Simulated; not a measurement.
# C2H5FGeSi: vertical energies of changing the electron count, by script

What does it cost to change the electron count of C2H5FGeSi? The task is vertical energies of changing the electron count, for C2H5FGeSi.

Program: an electronic-structure code through its Python package. Level of theory: B3LYP+D4/def2-SVPD. These are calculated values, not measurements.

**1. The system**

Bond lengths: C1–C2 1.205 Å, C2–Ge3 1.893 Å, Ge3–Si4 2.313 Å, Si4–F5 1.686 Å, C1–H6 1.058 Å, Ge3–H7 1.550 Å, Ge3–H8 1.550 Å, Si4–H9 1.470 Å, Si4–H10 1.470 Å. Angles: C1–C2–Ge3 179.9°, C2–C1–H6 180.0°, C2–Ge3–Si4 109.2°, C2–Ge3–H7 109.5°, C2–Ge3–H8 109.5°, Si4–Ge3–H7 109.5°, Si4–Ge3–H8 109.5°, H7–Ge3–H8 109.7°, Ge3–Si4–F5 109.4°, Ge3–Si4–H9 109.4°, Ge3–Si4–H10 109.4°, F5–Si4–H9 109.5°, F5–Si4–H10 109.5°, H9–Si4–H10 109.6°.

The script holds or builds the structure itself.

**2. The code**

Input file ip_c2h5fgesi.py:

```python
"""Vertical ionisation energy and electron affinity of C2H5FGeSi."""

import dft as az
from ase import Atoms


def energy(molecule, charge=0, unpaired=0):
    calc = (
        molecule.calculation()
        .basis(gaussian="def2-SVPD")
        .functional("B3LYP", dispersion="d4")
    )
    if charge:
        calc = calc.charge(charge)
    if unpaired:
        calc = calc.spin("collinear", total=unpaired)
    report = calc.run(threads=1, backend="cpu").report
    if report["published_state_doubts"]:
        print("  doubts:", report["published_state_doubts"])
    return report["free_energy_ev"]

atoms = Atoms(["C", "C", "Ge", "Si", "F", "H", "H", "H", "H", "H"], positions=[
    (2.1292, 1.4223, -1.0672),
    (1.4797, 0.7017, -0.3522),
    (0.4576, -0.4302, 0.7699),
    (-1.7084, -0.5426, -0.0329),
    (-2.3809, 1.0035, -0.049),
    (2.6994, 2.0551, -1.6951),
    (0.4459, 0.143, 2.2099),
    (1.0802, -1.8495, 0.7787),
    (-1.6945, -1.0857, -1.3992),
    (-2.5082, -1.4176, 0.8371),
])
system = az.Crystal.molecule_from_ase(atoms)

# total-energy differences at one geometry
parent = energy(system, 0, 0)
cation = energy(system, 1, 1)
print(f"E(N)   = {parent:.5f} eV")
print(f"E(N-1) = {cation:.5f} eV  (1 unpaired)")
print(f"vertical ionisation energy {cation - parent:.3f} eV")
anion = energy(system, -1, 1)
print(f"E(N+1) = {anion:.5f} eV  (1 unpaired)")
print(f"vertical electron affinity {parent - anion:.3f} eV" + ("" if anion < parent else " (unbound in this basis)"))
print(f"fundamental gap IP - EA = {cation + anion - 2 * parent:.3f} eV")
```

**3. The input behind the calls**

The engine receives this input (first run):

```yaml
crystal:
  periodic: [false, false, false]
  atoms:
    - { symbol: C, position_ang: [2.1292, 1.4223, -1.0672] }
    - { symbol: C, position_ang: [1.4797, 0.7017, -0.3522] }
    - { symbol: Ge, position_ang: [0.4576, -0.4302, 0.7699] }
    - { symbol: Si, position_ang: [-1.7084, -0.5426, -0.0329] }
    - { symbol: F, position_ang: [-2.3809, 1.0035, -0.049] }
    - { symbol: H, position_ang: [2.6994, 2.0551, -1.6951] }
    - { symbol: H, position_ang: [0.4459, 0.143, 2.2099] }
    - { symbol: H, position_ang: [1.0802, -1.8495, 0.7787] }
    - { symbol: H, position_ang: [-1.6945, -1.0857, -1.3992] }
    - { symbol: H, position_ang: [-2.5082, -1.4176, 0.8371] }
basis:
  gaussian:
    orbitals: def2-SVPD
hamiltonian:
  xc: b3lyp
  dispersion: d4
```

**4. Launch**

Launch:

```sh
python ip_c2h5fgesi.py
```

Standard output:

```text
E(N)   = -69256.88290 eV
E(N-1) = -69246.98806 eV  (1 unpaired)
vertical ionisation energy 9.895 eV
E(N+1) = -69256.20511 eV  (1 unpaired)
vertical electron affinity -0.678 eV (unbound in this basis)
fundamental gap IP - EA = 10.573 eV
```

It took 1.9 min on 1 thread of Arm Neoverse V1, shared host; peak memory 0.82 GiB.

**5. Inputs of later runs**

The engine's inputs for the other runs:

Run 2, against run 1:

```diff
@@ -19,0 +20,4 @@
+magnetization:
+  spin_polarized: true
+  initial_magnetization: 1.0
+total_charge: 1.0
```

Run 3, against run 1:

```diff
@@ -19,0 +20,4 @@
+magnetization:
+  spin_polarized: true
+  initial_magnetization: 1.0
+total_charge: -1.0
```

Lines on the test bed's own set-up are left out of the output.

**6. Run by run**

From the records of these 3 runs:

| run | system | unpaired or total moment | energy (eV) | <S²> | SCF cycles | CPU time (s) |
| --- | --- | --- | --- | --- | --- | --- |
| 1 | C2H5FGeSi | not set | -69256.8829 | 0.00 | 14 | 8.8 |
| 2 | C2H5FGeSi, charge +1 | 1 | -69246.9881 | 0.76 | 38 | 34 |
| 3 | C2H5FGeSi, charge -1 | 1 | -69256.2051 | 0.75 | 69 | 69 |

Totals carry meaning only in balanced differences at one level of theory.

**7. Outcome**

| quantity | value |
| --- | --- |
| vertical ionisation energy | 9.895 eV |
| vertical electron affinity | -0.678 eV |
| runs compared | 3 |

**Reading.** The ionisation energy is a difference of two total energies at the neutral geometry. The added electron isn't bound in this basis, so the negative affinity reflects the basis as much as the molecule. At this unrelaxed geometry removing an electron costs 9.89 eV and an added one is unbound in this basis (by 0.68 eV). The geometry is a force-field or estimated start, not a minimum of this method, and the basis set is short of its limit. All parts are taken at fixed geometry, without zero-point energy. At an unrelaxed start these energies can be a whole eV from those at the minimum, and a small affinity can change sign. b3lyp holds the VWN-RPA fit, as in Gaussian; the form of ORCA and Turbomole is b3lyp5. A negative electron affinity means that the anion is unbound here; its size hangs on the basis and tends to about zero as the basis grows, and so does its part in any gap built on it.
